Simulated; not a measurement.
# Ga3Sn: single points about a listed cell

How do energy, forces, pressure and gap of Ga3Sn change under further strains and shifts, distortions that keep the symmetry, other functionals? Each case is one self-consistent run.

Method: DFT PBEsol, scalar-relativistic, plane waves, PAW.

## (1) The system as given

It takes space group I4/mmm (No. 139, tetragonal). Conventional cell: a = 4.556 Å, b = 4.556 Å, c = 7.934 Å, α = 90.00°, β = 90.00°, γ = 90.00°. Ga (site symmetry -4m2) is surrounded by 8 Ga at 3.02 to 3.22 Å and 4 Sn at 3.02 Å. Ga (site symmetry 4/mmm) has 8 Ga at 3.02 Å and 4 Sn at 3.22 Å as nearest neighbours. Sn (site symmetry 4/mmm) has 12 Ga at 3.02 to 3.22 Å as nearest neighbours.

Coordinates:

```
Ga Sn
1.0
    -2.27819    2.27819    3.96698
     2.27819   -2.27819    3.96698
     2.27819    2.27819   -3.96698
Ga Sn
3 1
Direct
  0.75000 0.25000 0.50000
  0.25000 0.75000 0.50000
  0.50000 0.50000 0.00000
  0.00000 0.00000 0.00000
```

The structure comes from the Materials Project (structure only).

## (2) A distortion that keeps the symmetry

Against the listed cell: strain xx, yy, zz, yz, xz, xy = +1.3, +1.3, -1.7, +0.0, +0.0, +0.0 %.

Contents of input.yaml:

```yaml
crystal:
  lattice:
    - [-2.308920969, 2.308920969, 3.901488032]
    - [2.308920969, -2.308920969, 3.901488032]
    - [2.308920969, 2.308920969, -3.901488032]
  atoms:
    - { symbol: Ga, position: [0.75, 0.25, 0.5] }
    - { symbol: Ga, position: [0.25, 0.75, 0.5] }
    - { symbol: Ga, position: [0.5, 0.5, 0.0] }
    - { symbol: Sn, position: [0.0, 0.0, 0.0] }
basis:
  ecutwfc: 420
kpoints:
  mp_grid: { grid: [12, 12, 12] }
hamiltonian:
  xc: pbesol
scf:
  occupations: { method: gaussian, width: 0.1 }
output:
  forces: true
  stress: true
  eigenvalues: true
```

Command:

```sh
> dft run input.yaml --threads 1 --pin off --max-ram 1331MiB --backend cpu --events-out ev --progress --plain --runs-dir out
```

The program printed, cut to the lines that bear on the results:

```text
Warning: RAYON_NUM_THREADS=1 ignored (pool sized by the plan → 1); use --threads N
[...]
Pseudopotentials: kind: paw
Pseudopotential: Ga, paw, valence charge 13, recommended cutoff 420 eV (normal), Ga.paw
Pseudopotential: Sn, paw, valence charge 14, recommended cutoff 420 eV (normal), Sn.paw
Functional definition: PBEsol
[...]
Crystal: 4 atoms, lattice volume = 83.197 Å³
Basis set: ecut = 420 eV, 1645 PW (Γ), exchange–correlation on 72×72×72 points (8 copies of the dense FFT grid, shifted against one another)
Bands: 32, of which v1, the nominal top of the filled ones, is band 27 counted from 1 (26 counted from 0)
Symmetry: 16 space group operations
Space group: I4/mmm (ITA 139), of the structure as read, at distance tolerance 4.4e-5 Å
k-points: 163 of 1728
[...]
SCF iter   1: F=—  HF=-17179.184660 eV  |F-HF|=—  |Δ(HF+E_count)|=         —  Δρ=1.93e-3  dr2=3.84e-3  ethr=1.77e-3  ⟨swp⟩=6.1  Hψ=20693  notcnv=0
[...]
SCF iter   8: F=-17179.179869 eV  HF=-17179.179869 eV  |F-HF|=4.69e-8  |Δ(HF+E_count)|=   4.63e-8  Δρ=8.86e-6  dr2=3.56e-8  ethr=1.89e-10  ⟨swp⟩=7.2  Hψ=22199  notcnv=0
[...]
SCF converged after 8 iterations
Free energy (F): -17179.179869 eV
[...]
E sigma→0 (E₀):  -17179.175481 eV
Entropy (-TS):   -0.008776 eV (-2.194 meV/atom)
Fermi energy:    10.068981 eV
[...]
--- Forces (eV/Å), atoms counted from 1 ---
  atom   1  Ga     0.00000000     0.00000000     0.00000000
  atom   2  Ga     0.00000000    -0.00000000     0.00000000
  atom   3  Ga     0.00000000     0.00000000     0.00000000
  atom   4  Sn     0.00000000     0.00000000     0.00000000
[...]
--- Stress (GPa, compression-positive) ---
       -1.941664       0.000000      -0.000000
        0.000000      -1.941664      -0.000000
       -0.000000      -0.000000      -0.987197
  P = ⅓ Tr σ = -1.6235 GPa (-16.235 kbar)
--- Band table (eV; the first three rows and the last of 163) ---
[...]
```

Wall time 44 s (1 thread of an x86-64 CPU, shared host); peak memory 0.61 GiB.

## (3) A change within a subgroup

Against the listed cell: strain xx, yy, zz, yz, xz, xy = -2.0, -2.0, -3.5, +0.0, +0.0, +0.0 %; atoms moved by 0.03 Å root mean square, at most 0.03 Å.

Contents of input.yaml:

```yaml
crystal:
  lattice:
    - [-2.2336268486, 2.2336268486, 3.8298839903]
    - [2.2336268486, -2.2336268486, 3.8298839903]
    - [2.2336268486, 2.2336268486, -3.8298839903]
  atoms:
    - { symbol: Ga, position: [0.7462199225, 0.2462199225, 0.5] }
    - { symbol: Ga, position: [0.2462199225, 0.7462199225, 0.5] }
    - { symbol: Ga, position: [0.5036491462, 0.5036491462, 0.0] }
    - { symbol: Sn, position: [0.0039110089, 0.0039110089, 0.0] }
basis:
  ecutwfc: 420
kpoints:
  mp_grid: { grid: [14, 14, 14] }
hamiltonian:
  xc: pbesol
scf:
  occupations: { method: gaussian, width: 0.1 }
output:
  forces: true
  stress: true
  eigenvalues: true
```

Command:

```sh
> dft run input.yaml --threads 1 --pin off --max-ram 1331MiB --backend cpu --events-out ev --progress --plain --runs-dir out
```

The program printed, cut to the lines that bear on the results:

```text
Warning: RAYON_NUM_THREADS=1 ignored (pool sized by the plan → 1); use --threads N
[...]
[... 4 set-up lines as earlier in the session ...]
[...]
Crystal: 4 atoms, lattice volume = 76.431 Å³
Basis set: ecut = 420 eV, 1501 PW (Γ), exchange–correlation on 72×72×72 points (8 copies of the dense FFT grid, shifted against one another)
Bands: 32, of which v1, the nominal top of the filled ones, is band 27 counted from 1 (26 counted from 0)
Symmetry: 8 space group operations
Space group: I4mm (ITA 107), of the structure as read, at distance tolerance 4.2e-5 Å
k-points: 244 of 2744 (time reversal used)
[...]
SCF iter   1: F=—  HF=-17179.138229 eV  |F-HF|=—  |Δ(HF+E_count)|=         —  Δρ=2.12e-3  dr2=2.86e-3  ethr=1.77e-3  ⟨swp⟩=6.1  Hψ=30967  notcnv=0
[...]
SCF iter   7: F=-17179.133279 eV  HF=-17179.133279 eV  |F-HF|=1.29e-7  |Δ(HF+E_count)|=   3.90e-7  Δρ=1.29e-5  dr2=8.39e-8  ethr=1.89e-10  ⟨swp⟩=6.1  Hψ=38423  notcnv=0
[...]
SCF converged after 7 iterations
Free energy (F): -17179.133279 eV
[...]
E sigma→0 (E₀):  -17179.128336 eV
Entropy (-TS):   -0.009886 eV (-2.472 meV/atom)
Fermi energy:    11.296631 eV
[...]
--- Forces (eV/Å), atoms counted from 1 ---
  atom   1  Ga     0.00000000     0.00000000     0.21886186
  atom   2  Ga     0.00000000    -0.00000000     0.21886186
  atom   3  Ga    -0.00000000    -0.00000000    -0.14226176
  atom   4  Sn    -0.00000000    -0.00000000    -0.29545397
[...]
--- Stress (GPa, compression-positive) ---
        3.650211       0.000000       0.000000
        0.000000       3.650211      -0.000000
        0.000000      -0.000000       3.750975
  P = ⅓ Tr σ = 3.6838 GPa (36.838 kbar)
--- Band table (eV; the first three rows and the last of 244) ---
[...]
```

Run time: 98 s. Hardware: 1 thread of an x86-64 CPU, shared host; peak memory 0.71 GiB.

Sizes of the forces (eV/Å): Ga1 0.22, Ga2 0.22, Ga3 0.14, Sn4 0.30.

## (4) A change within the space group

Against the listed cell: strain xx, yy, zz, yz, xz, xy = +5.1, +5.1, -0.9, +0.0, +0.0, +0.0 %.

Contents of input.yaml:

```yaml
crystal:
  lattice:
    - [-2.3942391174, 2.3942391174, 3.9310420547]
    - [2.3942391174, -2.3942391174, 3.9310420547]
    - [2.3942391174, 2.3942391174, -3.9310420547]
  atoms:
    - { symbol: Ga, position: [0.75, 0.25, 0.5] }
    - { symbol: Ga, position: [0.25, 0.75, 0.5] }
    - { symbol: Ga, position: [0.5, 0.5, 0.0] }
    - { symbol: Sn, position: [0.0, 0.0, 0.0] }
basis:
  ecutwfc: 420
kpoints:
  mp_grid: { grid: [14, 14, 14] }
hamiltonian:
  xc: pbesol
scf:
  occupations: { method: gaussian, width: 0.1 }
output:
  forces: true
  stress: true
  eigenvalues: true
  write_density: true
  write_potential: true
  elf: true
  volumetric_format: npy
```

Command:

```sh
> dft run input.yaml --threads 1 --pin off --max-ram 1331MiB --backend cpu --events-out ev --progress --plain --runs-dir out
```

The program printed, cut to the lines that bear on the results:

```text
Warning: RAYON_NUM_THREADS=1 ignored (pool sized by the plan → 1); use --threads N
[...]
[... 4 set-up lines as earlier in the session ...]
[...]
Crystal: 4 atoms, lattice volume = 90.137 Å³
Basis set: ecut = 420 eV, 1793 PW (Γ), exchange–correlation on 72×72×72 points (8 copies of the dense FFT grid, shifted against one another)
Bands: 32, of which v1, the nominal top of the filled ones, is band 27 counted from 1 (26 counted from 0)
[... 1 set-up line as earlier in the session ...]
Space group: I4/mmm (ITA 139), of the structure as read, at distance tolerance 4.5e-5 Å
k-points: 244 of 2744
[...]
SCF iter   1: F=—  HF=-17179.052478 eV  |F-HF|=—  |Δ(HF+E_count)|=         —  Δρ=1.86e-3  dr2=4.31e-3  ethr=1.77e-3  ⟨swp⟩=5.9  Hψ=30778  notcnv=0
[...]
SCF iter   8: F=-17179.047477 eV  HF=-17179.047477 eV  |F-HF|=1.58e-8  |Δ(HF+E_count)|=   6.55e-8  Δρ=4.92e-6  dr2=1.53e-8  ethr=1.89e-10  ⟨swp⟩=11.0  Hψ=57271  notcnv=0
[...]
SCF converged after 8 iterations
Free energy (F): -17179.047477 eV
[...]
E sigma→0 (E₀):  -17179.043940 eV
Entropy (-TS):   -0.007074 eV (-1.769 meV/atom)
Fermi energy:    8.927259 eV
[...]
--- Forces (eV/Å), atoms counted from 1 ---
  atom   1  Ga     0.00000000     0.00000000     0.00000000
  atom   2  Ga     0.00000000    -0.00000000     0.00000000
  atom   3  Ga     0.00000000     0.00000000     0.00000000
  atom   4  Sn     0.00000000     0.00000000     0.00000000
[...]
--- Stress (GPa, compression-positive) ---
       -4.776095       0.000000       0.000000
        0.000000      -4.776095       0.000000
       -0.000000      -0.000000      -4.240959
  P = ⅓ Tr σ = -4.5977 GPa (-45.977 kbar)
--- Band table (eV; the first three rows and the last of 244) ---
[...]
```

Wall time 94 s (1 thread of an x86-64 CPU, shared host); peak memory 0.72 GiB.

Axes a, b and c in the maps are those of this run's conventional cell (a, b, c = 4.788, 4.788, 7.862 Å).

Density in a lattice plane of the grid's cell (edges 4.79 and 7.86 Å, at 0.000 of the third edge), which holds Ga and Sn.

Ten even steps from '0' (0.07 e/Å³) to '9' (51.97 e/Å³):
```
10000000000000
00000000000000
00000000000000
00000001000000
00000039300000
00000001000000
00000000000000
00000000000000
10000000000000
93000000000003
10000000000000
00000000000000
00000000000000
00000001000000
00000039300000
00000001000000
00000000000000
00000000000000
10000000000000
31000000000001
```
Columns run along the first of these edges and rows up along the second, over one cell in 14 and 20 even steps from the bottom left corner. Atoms in the plane (fractional): Ga at (0.50, 0.75), Ga at (0.50, 0.25), Ga at (0.00, 0.50), Sn at (0.00, 0.00).

ELF in the same plane.

Ten even steps from ' ' (0.00) to '@' (0.56):
```
  ..++++**==------==**++++..
++++**********++********++++
++********++++++++++********
======++++==::..::++++++====
::::--++++==..##..==++++--::
------++++==::..::==++++----
****++++++++++++++++++++++**
++++++**++++++++++++++++++++
..::++++++----------++++==::
@@..==++++::::..::::++++==..
..::==++++----------++++++::
++++++++++++++++++++++**++++
****++++++++++++++++++++++**
------++++==::..::==++++----
::::--++++==..##..==++++--::
======++++++::..::==++++====
++********++++++++++********
++++++********++**********++
  ..++++**==------==**++++..
    --****==::..::==****--  
```
Columns run along the first of these edges and rows up along the second, over one cell in 14 and 20 even steps from the bottom left corner. Atoms in the plane (fractional): Ga at (0.50, 0.75), Ga at (0.50, 0.25), Ga at (0.00, 0.50), Sn at (0.00, 0.00).

Both are smooth fields of the valence electrons: close to the nuclei they are not physical.

## (5) Another functional, on a distorted cell: r2SCAN

What differs from the listed cell: strain xx, yy, zz, yz, xz, xy = -0.3, -0.3, -0.3, +0.0, +0.0, +0.0 %.

Edit input.yaml of step 4 so:

```diff
@@ -2,5 +2,5 @@
   lattice:
-    - [-2.3942391174, 2.3942391174, 3.9310420547]
-    - [2.3942391174, -2.3942391174, 3.9310420547]
-    - [2.3942391174, 2.3942391174, -3.9310420547]
+    - [-2.2715814642, 2.2715814642, 3.9554786695]
+    - [2.2715814642, -2.2715814642, 3.9554786695]
+    - [2.2715814642, 2.2715814642, -3.9554786695]
   atoms:
@@ -11,3 +11,3 @@
 basis:
-  ecutwfc: 420
+  ecutwfc: 500
 kpoints:
@@ -15,3 +15,3 @@
 hamiltonian:
-  xc: pbesol
+  xc: r2scan
 scf:
```

Command:

```sh
> dft run input.yaml --threads 1 --pin off --max-ram 1331MiB --backend cpu --events-out ev --progress --plain --runs-dir out
```

The program printed:

```text
Warning: RAYON_NUM_THREADS=1 ignored (pool sized by the plan → 1); use --threads N
Engine: dft, x86_64-unknown-linux-gnu
[... 1 set-up line as earlier in the session ...]
Pseudopotential: Ga, paw, valence charge 13, recommended cutoff 500 eV (meta_gga), Ga.paw
Pseudopotential: Sn, paw, valence charge 14, recommended cutoff 500 eV (meta_gga), Sn.paw
Functional definition: r2SCAN
  parameter k0 = 0.174
  parameter k1 = 0.065
  parameter a1 = 4.9479
  exchange = r2scan_x(k0 = k0, k1 = k1, a1 = a1)
  correlation = r2scan_c
Crystal: 4 atoms, lattice volume = 81.642 Å³
Basis set: ecut = 500 eV, 2059 PW (Γ), exchange–correlation on 160×160×160 points (64 copies of the dense FFT grid, shifted against one another)
Bands: 32, of which v1, the nominal top of the filled ones, is band 27 counted from 1 (26 counted from 0)
[... 1 set-up line as earlier in the session ...]
Space group: I4/mmm (ITA 139), of the structure as read, at distance tolerance 4.3e-5 Å
k-points: 244 of 2744
Non-local potential: Ga, projectors of the file, l = 0: 2, l = 1: 2, l = 2: 3, l = 3: 1
Non-local potential: Sn, projectors of the file, l = 0: 2, l = 1: 2, l = 2: 2, l = 3: 2
PAW form: soft (Blöchl's): semilocal exchange-correlation on the pseudo side does not see the compensation charge
PAW frozen core: Ga, regenerated for the run's functional (the file was generated under x = pbe(κ = 0.804, μ = 0.2195149727645171), c = pbe(β = 0.06672455060314922))
PAW frozen core: Sn, regenerated for the run's functional (the file was generated under x = pbe(κ = 0.804, μ = 0.2195149727645171), c = pbe(β = 0.06672455060314922))
PAW one-centre angular grid: Ga, 590 points (default); XC on 160 Gauss nodes
PAW one-centre angular grid: Sn, 590 points (default); XC on 249 of its mesh's 2787 points in the sphere
Initial density: superposition of atomic densities (neutral atoms: chi_scale 0, normalization atom), corrected by the library's trained network
Initial wavefunctions: pseudopotential atomic-orbital guess
Functional: x = r2scan, c = r2scan; τ floored in thin density (d = 2e-4 eV/Å³)
SCF iter   1: F=—  HF=-17408.622877 eV  |F-HF|=—  |Δ(HF+E_count)|=         —  Δρ=9.87e-3  dr2=2.95e-2  dr2_τ=1.60e-3  ethr=1.77e-3  ⟨swp⟩=6.1  Hψ=30858  notcnv=0
preconditioner: auto → Kerker (q_TF=auto, 2.539 Å⁻¹)  [metal: Δε(μ)=0.002 eV  Ē_g=17.364 eV  σ=0.100 eV  W_gap=0.01  n_scr=22 (ndim 8)  ℏωp=29.9 eV  f_vac=0.000  D(μ)=2.22/eV (n_scr^D=14)]
SCF iter   2: F=—  HF=-17408.641832 eV  |F-HF|=—  |Δ(HF+E_count)|=   1.90e-2  Δρ=3.00e-3  dr2=2.72e-3  dr2_τ=9.37e-5  ethr=5.56e-5  ⟨swp⟩=2.0  Hψ=16109  notcnv=0  defer=239
SCF iter   3: F=—  HF=-17408.642373 eV  |F-HF|=—  |Δ(HF+E_count)|=   5.41e-4  Δρ=2.19e-3  dr2=1.55e-3  dr2_τ=1.36e-5  ethr=5.13e-6  ⟨swp⟩=2.0  Hψ=12288  notcnv=0  defer=239
SCF iter   4: F=—  HF=-17408.642824 eV  |F-HF|=—  |Δ(HF+E_count)|=   4.51e-4  Δρ=3.08e-4  dr2=7.51e-5  dr2_τ=9.04e-7  ethr=2.92e-6  ⟨swp⟩=2.0  Hψ=9179  notcnv=0  defer=239
SCF iter   5: F=—  HF=-17408.642941 eV  |F-HF|=—  |Δ(HF+E_count)|=   1.17e-4  Δρ=1.45e-4  dr2=1.82e-5  dr2_τ=2.32e-7  ethr=1.42e-7  ⟨swp⟩=2.0  Hψ=14070  notcnv=0  defer=239
SCF iter   6: F=—  HF=-17408.642968 eV  |F-HF|=—  |Δ(HF+E_count)|=   2.68e-5  Δρ=5.55e-5  dr2=2.78e-6  dr2_τ=1.74e-8  ethr=3.43e-8  ⟨swp⟩=2.0  Hψ=14071  notcnv=0  defer=239
SCF iter   7: F=—  HF=-17408.642974 eV  |F-HF|=—  |Δ(HF+E_count)|=   6.27e-6  Δρ=2.36e-5  dr2=3.63e-7  dr2_τ=3.91e-9  ethr=5.24e-9  ⟨swp⟩=2.0  Hψ=12870  notcnv=0  defer=239
Error: SIGTERM received: cancelled by the caller after 7 completed SCF iterations
```

Wall time 80 s (1 thread of an x86-64 CPU, shared host).

It was stopped at the time limit.

## (6) All points side by side

```
step                                             case  energy (meV/atom)  pressure (GPa)  largest force (eV/Å)  gap on the mesh (eV)
   2             a distortion that keeps the symmetry               +0.0            -1.6                  0.00                  0.00
   3                       a change within a subgroup             +11.8*             3.7                  0.30                  0.00
   4                  a change within the space group             +32.9*            -4.6                  0.00                  0.00
   5  another functional, on a distorted cell: r2SCAN            timeout
```

Energies are counted from step 2, with the smearing taken to zero; a star marks another k mesh, which can shift energies by itself, so starred rows don't rank against the others. A gap of 0.00 means none on the mesh at this level.

**Reading.** Among the distorted cells of the listed formula and level the largest force, 0.30 eV/Å, acts on Sn4 in step 3. The distorted cells of the listed formula and level show no gap on the mesh.
